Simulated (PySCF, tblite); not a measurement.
# C₆H₁₁BF₂Si: geometry, infrared bands and NMR shifts

Aim: predict the infrared bands and NMR shifts of C₆H₁₁BF₂Si (`C=C(C)[C@@H]1C[SiH2][C@H]1B(F)F`).

Programs: tblite 0.8.0 and PySCF 2.14.0, with density-fitted response routines of our own. Each step states its level of theory. These are calculated values for one molecule in the gas phase, unless marked as measured. Atoms are numbered from 0 throughout.

## Step 1: The starting structure

21 atoms, charge 0, multiplicity 1; geometry from: force field or distance geometry start.

Bonds of the start (Å): C0–C1 1.34, C1–C2 1.52, C1–C3 1.52, C3–C4 1.55, C4–Si5 1.87, Si5–C6 1.87, C6–B7 1.60, B7–F8 1.44, B7–F9 1.45, C6–C3 1.54, C0–H10 1.08, C0–H11 1.09, C2–H12 1.10, C2–H13 1.11, C2–H14 1.11, C3–H15 1.13, C4–H16 1.11, C4–H17 1.11, Si5–H18 1.47, Si5–H19 1.46, C6–H20 1.10.

## Step 2: Geometry optimisation with GFN2-xTB

Job settings and geometry (Å):

```
{"job": {"kind": "relax", "xc": "GFN2-xTB", "basis": "xTB"}, "charge": 0, "multiplicity": 1}
C      1.704200    -0.722500    -1.151900
C      1.360500    -0.216900     0.043700
C      2.478000     0.195500     0.991300
C     -0.090100    -0.064700     0.476700
C     -0.901500    -1.379000     0.396400
Si    -2.129400    -0.649200    -0.811300
C     -0.944200     0.760400    -0.502700
B     -1.671600     2.016400     0.170400
F     -1.548300     3.315200    -0.435400
F     -2.446400     1.854400     1.387800
H      2.733500    -0.820600    -1.446500
H      0.931300    -1.037500    -1.856700
H      3.111800    -0.671100     1.229800
H      2.071400     0.597400     1.939700
H      3.079500     1.000900     0.512900
H     -0.156800     0.321400     1.537900
H     -0.345700    -2.228400    -0.051600
H     -1.387500    -1.645700     1.352700
H     -3.454400    -0.452400    -0.203600
H     -1.988800    -1.208600    -2.154800
H     -0.414500     1.051800    -1.425400
```

Launch:

```console
$ OMP_NUM_THREADS=1 python probes_run.py task.json out
```

One launch serves the whole session: the jobs run in the order shown.

Standard output:

```text
step      E/eV     max force
  0    -840.98464    3.474
  1    -841.43969    2.472
  2    -841.64149    1.928
  3    -841.71584    0.635
  4    -841.75894    0.404
  5    -841.79204    0.434
  6    -841.80377    0.349
  7    -841.81994    0.291
  8    -841.83209    0.275
  9    -841.84080    0.208
 10    -841.84621    0.173
 11    -841.85043    0.141
 12    -841.85388    0.152
 13    -841.85688    0.167
 14    -841.85927    0.114
 15    -841.86107    0.088
 16    -841.86260    0.094
 17    -841.86416    0.101
 18    -841.86580    0.096
 19    -841.86745    0.101
 20    -841.86912    0.091
 21    -841.87103    0.107
 22    -841.87351    0.130
 23    -841.87680    0.159
 24    -841.88061    0.173
 25    -841.88438    0.170
 26    -841.88780    0.138
 27    -841.89101    0.166
 28    -841.89417    0.172
 29    -841.89710    0.116
 30    -841.89874    0.192
 31    -841.89940    0.190
 32    -841.90127    0.096
 33    -841.90229    0.081
 34    -841.90380    0.085
 35    -841.90516    0.082
 36    -841.90666    0.072
 37    -841.90762    0.066
 38    -841.90832    0.065
 39    -841.90902    0.098
 40    -841.90980    0.068
 41    -841.91052    0.055
 42    -841.91096    0.037
 43    -841.91130    0.040
 44    -841.91170    0.030
 45    -841.91191    0.029
 46    -841.91207    0.029
 47    -841.91224    0.033
 48    -841.91245    0.031
 49    -841.91261    0.033
 50    -841.91273    0.032
 51    -841.91284    0.027
 52    -841.91296    0.027
 53    -841.91310    0.033
 54    -841.91322    0.031
 55    -841.91331    0.020
 56    -841.91340    0.019
 57    -841.91348    0.024
 58    -841.91357    0.033
 59    -841.91365    0.029
 60    -841.91374    0.021
 61    -841.91384    0.026
 62    -841.91396    0.027
 63    -841.91408    0.029
 64    -841.91418    0.020
 65    -841.91426    0.019
 66    -841.91431    0.019
 67    -841.91435    0.017
 68    -841.91439    0.018
 69    -841.91443    0.017
 70    -841.91448    0.020
 71    -841.91456    0.027
 72    -841.91465    0.028
 73    -841.91475    0.026
 74    -841.91484    0.025
 75    -841.91493    0.024
 76    -841.91506    0.031
 77    -841.91527    0.040
 78    -841.91558    0.040
 79    -841.91591    0.038
 80    -841.91623    0.040
 81    -841.91660    0.043
 82    -841.91714    0.055
 83    -841.91796    0.072
 84    -841.91880    0.105
 85    -841.91711    0.337
 86    -841.92080    0.086
 87    -841.92187    0.079
 88    -841.92111    0.430
 89    -841.92629    0.071
 90    -841.92822    0.103
 91    -841.91391    0.759
 92    -841.93123    0.102
 93    -841.93322    0.104
 94    -841.92510    0.719
 95    -841.93763    0.101
 96    -841.93991    0.115
 97    -841.93381    0.664
 98    -841.94441    0.106
 99    -841.94654    0.125
100    -841.94729    0.496
101    -841.95258    0.134
102    -841.95459    0.127
103    -841.95868    0.203
104    -841.96041    0.094
105    -841.96208    0.080
106    -841.96455    0.082
107    -841.96651    0.115
108    -841.96829    0.111
109    -841.97008    0.098
110    -841.97148    0.085
111    -841.97243    0.082
112    -841.97330    0.101
113    -841.97430    0.084
114    -841.97543    0.092
115    -841.97640    0.083
116    -841.97721    0.074
117    -841.97820    0.051
118    -841.97874    0.078
119    -841.97914    0.045
120    -841.97956    0.037
121    -841.98016    0.033
122    -841.98044    0.032
123    -841.98069    0.022
124    -841.98082    0.021
125    -841.98092    0.023
126    -841.98103    0.025
127    -841.98116    0.024
128    -841.98127    0.019
129    -841.98136    0.020
130    -841.98144    0.019
131    -841.98152    0.015
132    -841.98159    0.011
133    -841.98163    0.012
134    -841.98166    0.012
135    -841.98168    0.012
136    -841.98171    0.010
137    -841.98173    0.012
138    -841.98175    0.011
139    -841.98177    0.008
```

Step by step: (not every step is listed)

```csv
step,energy from step 0 (eV),largest force (eV/Å)
0,0.0000,3.4739
1,-0.4551,2.4723
2,-0.6568,1.9276
3,-0.7312,0.6352
4,-0.7743,0.4039
5,-0.8074,0.4336
6,-0.8191,0.3495
7,-0.8353,0.2906
8,-0.8474,0.2745
20,-0.8845,0.0911
32,-0.9166,0.0964
44,-0.9271,0.0304
56,-0.9288,0.0190
68,-0.9298,0.0180
80,-0.9316,0.0397
92,-0.9466,0.1017
104,-0.9758,0.0940
116,-0.9926,0.0742
128,-0.9966,0.0193
134,-0.9970,0.0119
135,-0.9970,0.0116
136,-0.9971,0.0103
137,-0.9971,0.0122
138,-0.9971,0.0106
139,-0.9971,0.0081
```

Close pairs (by a distance rule), those that changed most:

```csv
bond,before (Å),after (Å),change (Å)
B7–F9,1.452,1.328,-0.124
B7–F8,1.438,1.328,-0.110
Si5–C6,1.867,1.938,+0.071
C6–B7,1.600,1.538,-0.062
C3–H15,1.131,1.091,-0.040
C4–Si5,1.871,1.906,+0.035
C2–H14,1.113,1.087,-0.026
C1–C2,1.522,1.498,-0.024
```

The final coordinates are the input of the step that follows.

## Step 3: Infrared spectrum with GFN2-xTB

Job settings and geometry (Å):

```
{"job": {"kind": "ir", "xc": "GFN2-xTB", "basis": "xTB"}, "charge": 0, "multiplicity": 1}
C      1.772673    -0.713464    -1.134520
C      1.374058    -0.244177     0.038335
C      2.330581     0.341561     1.031736
C     -0.073674    -0.220808     0.441741
C     -0.857239    -1.539147     0.206221
Si    -2.230997    -0.625912    -0.747753
C     -0.914651     0.760235    -0.427078
B     -1.481517     2.026406     0.237729
F     -1.966020     3.053329    -0.451142
F     -1.627065     2.164687     1.550119
H      2.810001    -0.710637    -1.422556
H      1.082960    -1.117367    -1.856880
H      2.298834    -0.222382     1.963627
H      2.046803     1.369289     1.258367
H      3.348509     0.333147     0.651032
H     -0.149312     0.069904     1.490968
H     -0.283561    -2.258954    -0.373615
H     -1.141772    -2.030979     1.134216
H     -3.514059    -0.483577    -0.060746
H     -2.426511    -0.924675    -2.166659
H     -0.406961     0.990463    -1.363614
```

Standard output:

```text
mode    cm-1     km/mol
  1      18.3      0.86
  2      36.5      0.54
  3      50.4      0.32
  4      93.3      0.73
  5     127.0      0.70
  6     160.8      0.13
  7     194.9      2.18
  8     271.8      1.92
  9     316.4      6.11
 10     346.7      5.76
 11     423.5     18.41
 12     435.1     12.64
 13     462.2      2.75
 14     502.6     18.22
 15     519.2     14.27
 16     525.5      6.23
 17     546.2     23.88
 18     622.6    170.04
 19     681.3     80.09
 20     722.6    125.35
 21     727.5     13.31
 22     755.6     50.91
 23     779.2    257.27
 24     858.5     12.96
 25     879.0     22.16
 26     896.5     22.50
 27     958.4      8.34
 28    1003.9      4.75
 29    1005.3    108.21
 30    1034.7      7.74
 31    1042.8      3.38
 32    1069.3     18.06
 33    1086.6     10.08
 34    1159.1     58.48
 35    1188.4     18.69
 36    1224.6     61.91
 37    1237.6    268.47
 38    1258.0    190.37
 39    1308.9    315.73
 40    1351.5     66.48
 41    1396.8      4.17
 42    1419.5      4.37
 43    1464.9      3.07
 44    1479.0      5.48
 45    1486.9      5.14
 46    1721.2     17.39
 47    2264.3    414.73
 48    2278.3    219.19
 49    2971.2      8.39
 50    2979.7     21.19
 51    2998.7     24.17
 52    3003.3     34.19
 53    3013.5     30.72
 54    3015.1     11.23
 55    3044.7     33.87
 56    3101.8     20.78
 57    3124.3     60.38
```

Which atoms move in the most intense modes:

```csv
cm⁻¹,km/mol,atoms
623,170.0,"H18 46 %, H19 37 %"
723,125.3,"C6 20 %, H17 19 %, C4 15 %, H16 10 %"
779,257.3,"H19 32 %, H18 29 %, Si5 15 %"
1238,268.5,B7 49 %
1258,190.4,"H15 46 %, B7 30 %"
1309,315.7,"B7 30 %, H15 25 %, C6 18 %"
2264,414.7,"H19 83 %, H18 13 %"
2278,219.2,"H18 83 %, H19 14 %"
```

## Step 4: Nuclear shieldings: PBE0/pcSseg-1

The job, as its differences from that of step 3:

```diff
@@ -1,2 +1,2 @@
-{"job": {"kind": "ir", "xc": "GFN2-xTB", "basis": "xTB"}, "charge": 0, "multiplicity": 1}
+{"job": {"kind": "nmr", "xc": "PBE0", "basis": "pcSseg-1"}, "charge": 0, "multiplicity": 1}
 C      1.772673    -0.713464    -1.134520
```

Level: GIAO PBE0/pcSseg-1 NMR shielding, non-relativistic, gas phase.

Standard output:

```text
coarse grid: 18224 points
cycle   1  E = -748.5161288196  dE =  1.172e+00  |g| = 7.421e-01  |ddm| = 4.149e+00
cycle   2  E = -748.4622479130  dE =  5.388e-02  |g| = 9.577e-01  |ddm| = 1.197e+00
cycle   3  E = -748.6251800769  dE = -1.629e-01  |g| = 6.084e-02  |ddm| = 6.812e-01
cycle   4  E = -748.6257450315  dE = -5.650e-04  |g| = 3.037e-02  |ddm| = 7.033e-02
cycle   5  E = -748.6259446602  dE = -1.996e-04  |g| = 5.768e-03  |ddm| = 2.840e-02
cycle   6  E = -748.6259515304  dE = -6.870e-06  |g| = 2.475e-03  |ddm| = 8.158e-03
final grid: 172688 points
cycle   7  E = -748.6939487047  dE = -7.954e-05  |g| = 9.221e-03  |ddm| = 4.275e-02
cycle   8  E = -748.6939377109  dE =  1.099e-05  |g| = 1.126e-02  |ddm| = 1.946e-02
cycle   9  E = -748.6939700759  dE = -3.236e-05  |g| = 1.019e-03  |ddm| = 1.134e-02
cycle  10  E = -748.6939702958  dE = -2.199e-07  |g| = 3.291e-04  |ddm| = 1.183e-03
cycle  11  E = -748.6939703182  dE = -2.239e-08  |g| = 9.586e-05  |ddm| = 3.558e-04
cycle  12  E = -748.6939703199  dE = -1.699e-09  |g| = 4.273e-05  |ddm| = 1.200e-04
cycle  13  E = -748.6939703203  dE = -4.407e-10  |g| = 8.322e-06  |ddm| = 4.042e-05
converged SCF energy = -748.6939703203

GIAO shielding tensors (ppm)
atom      isotropic    diamagn.    paramagn.     s11        s22        s33       span
  0 C       70.996     255.088    -184.092    -37.942     92.798    158.130    196.072
  1 C       16.230     261.567    -245.337   -112.367      6.267    154.790    267.157
  2 C      158.766     245.975     -87.209    136.676    153.796    185.826     49.149
  3 C      147.771     250.756    -102.985    135.126    148.362    159.826     24.701
  4 C      167.356     252.814     -85.458    143.780    156.836    201.450     57.670
  5 Si     388.880     881.217    -492.337    339.686    399.563    427.393     87.707
  6 C      161.567     260.336     -98.769    135.832    151.889    196.981     61.149
  7 B       71.510     193.382    -121.871     38.608     80.689     95.234     56.626
  8 F      255.080     465.977    -210.897    104.419    298.396    362.424    258.005
  9 F      254.320     470.925    -216.605     89.167    296.613    377.181    288.013
 10 H       26.314      31.268      -4.954     24.102     25.058     29.782      5.681
 11 H       26.292      34.167      -7.875     22.878     24.884     31.113      8.235
 12 H       29.681      29.298       0.383     25.868     28.290     34.885      9.017
 13 H       29.737      30.209      -0.472     25.531     29.612     34.069      8.537
 14 H       29.885      29.279       0.606     25.565     28.352     35.737     10.173
 15 H       28.713      36.428      -7.715     26.472     27.804     31.861      5.389
 16 H       29.925      32.722      -2.797     26.665     28.814     34.296      7.631
 17 H       29.776      31.483      -1.707     26.062     27.010     36.257     10.195
 18 H       27.009      29.455      -2.446     24.173     25.383     31.470      7.297
 19 H       26.709      29.566      -2.857     23.743     24.457     31.927      8.185
 20 H       29.944      34.694      -4.750     26.765     30.271     32.796      6.031
```

Wall time 2.7 min (1 thread of Intel Xeon at 2.50GHz, shared host); peak memory 1.1 GiB.

The references, computed at this level on geometries of the same kind, shield at (ppm): 1H TMS 31.72, 13C TMS 186.9, 29Si TMS 349.2, 19F CFCl3 170.9, 11B BF3·OEt2 100.1. Their shielding less the atom's gives the shift. The references are single molecules in the gas phase, so shifts against H2O, NH3, PH3, H3PO4 or CFCl3 are not on the usual liquid scales and can be off by tens of ppm. Atoms listed in one row are averaged.

```csv
atoms,environment,σ (ppm),δ (ppm),δ scaled to CDCl3
C1,fully substituted alkene carbon,16.2,170.7,164.7
C0,terminal =CH2 carbon,71.0,115.9,111.2
C3,allylic sp3 CH,147.8,39.2,36.3
C2,allylic methyl carbon,158.8,28.2,25.6
C6,sp3 CH bonded to B and Si,161.6,25.4,22.8
C4,sp3 CH2 bonded to Si,167.4,19.6,17.2
H11,hydrogen on a terminal =CH2 carbon,26.29,5.43,5.22
H10,hydrogen on a terminal =CH2 carbon,26.31,5.40,5.20
H19,"hydrogen on a silicon bonded to 2 C, in a 4-membered ring",26.71,5.01,–
H18,"hydrogen on a silicon bonded to 2 C, in a 4-membered ring",27.01,4.71,–
H15,hydrogen on an allylic sp3 CH,28.71,3.00,2.94
"H12, H13, H14",hydrogen on an allylic methyl carbon,29.77,1.95,1.94
H17,hydrogen on an sp3 CH2 bonded to Si,29.78,1.94,1.93
H16,hydrogen on an sp3 CH2 bonded to Si,29.92,1.79,1.79
H20,hydrogen on an sp3 CH bonded to B and Si,29.94,1.77,1.78
Si5,"silicon bonded to 2 C, 2 H, in a 4-membered ring",388.9,-39.7,–
B7,"boron bonded to C, 2 F",71.5,28.6,–
"F8, F9",fluorine bonded to B,254.7,-83.8,–
```

The scaled column applies a straight-line fit of computed shieldings to shifts measured in CDCl3, and one for carbons that bear F (root-mean-square error 0.16 ppm for H, 1.9 ppm for C).

The run also stored atomic charges by several schemes (e):

```csv
atoms,Mulliken,IAO,Hirshfeld,ESP fit
C0,-0.07,-0.35,-0.12,-0.62
C1,-0.36,0.04,0.02,0.28
C2,-0.14,-0.42,-0.12,-0.58
C3,-0.24,-0.10,-0.02,0.19
C4,-0.40,-0.54,-0.16,-0.48
Si5,0.64,0.76,0.37,0.52
C6,-0.67,-0.56,-0.19,-0.58
B7,0.81,0.70,0.29,0.76
"F8, F9",-0.30,-0.33,-0.15,-0.32
```

Mayer bond orders: C0–C1 1.99, C1–C2 1.07, C1–C3 0.96, C3–C4 0.98, C4–Si5 0.95, Si5–C6 0.85, C6–B7 1.00, B7–F8 1.10, B7–F9 1.08, C6–C3 0.92.

Ring of atoms C3, C4, Si5, C6: NICS(0) 1.1, NICS(1) 0.0, NICS(1)zz 6.0 ppm (means of both faces).

## Step 5: Summary of results

```
                                                                 quantity                                                     value
                                strongest single infrared mode (GFN2-xTB)                                     2264 cm⁻¹, 415 km/mol
                                             zero-point energy (GFN2-xTB)                                             98.1 kcal/mol
                                   13C shifts against TMS (PBE0/pcSseg-1)                  170.7, 115.9, 39.2, 28.2, 25.4, 19.6 ppm
   1H shifts against TMS (PBE0/pcSseg-1, means over atoms taken as alike)  5.43, 5.40, 5.01, 4.71, 3.00, 1.95, 1.94, 1.79, 1.77 ppm
                                  29Si shifts against TMS (PBE0/pcSseg-1)                                                 -39.7 ppm
                              11B shifts against BF3·OEt2 (PBE0/pcSseg-1)                                                  28.6 ppm
19F shifts against CFCl3 (PBE0/pcSseg-1, means over atoms taken as alike)                                                 -83.8 ppm
```

Over 139 steps the energy fell by 0.997 eV; of the close pairs, B7–F9 changed most, 1.452 to 1.328 Å. No mode is imaginary among the 57: a minimum at this level. The strongest single mode, at 2264 cm⁻¹, moves mainly H19. GFN2-xTB is a fitted tight-binding method: band positions and strengths are rough. Its intensities can rank the bands wrongly.
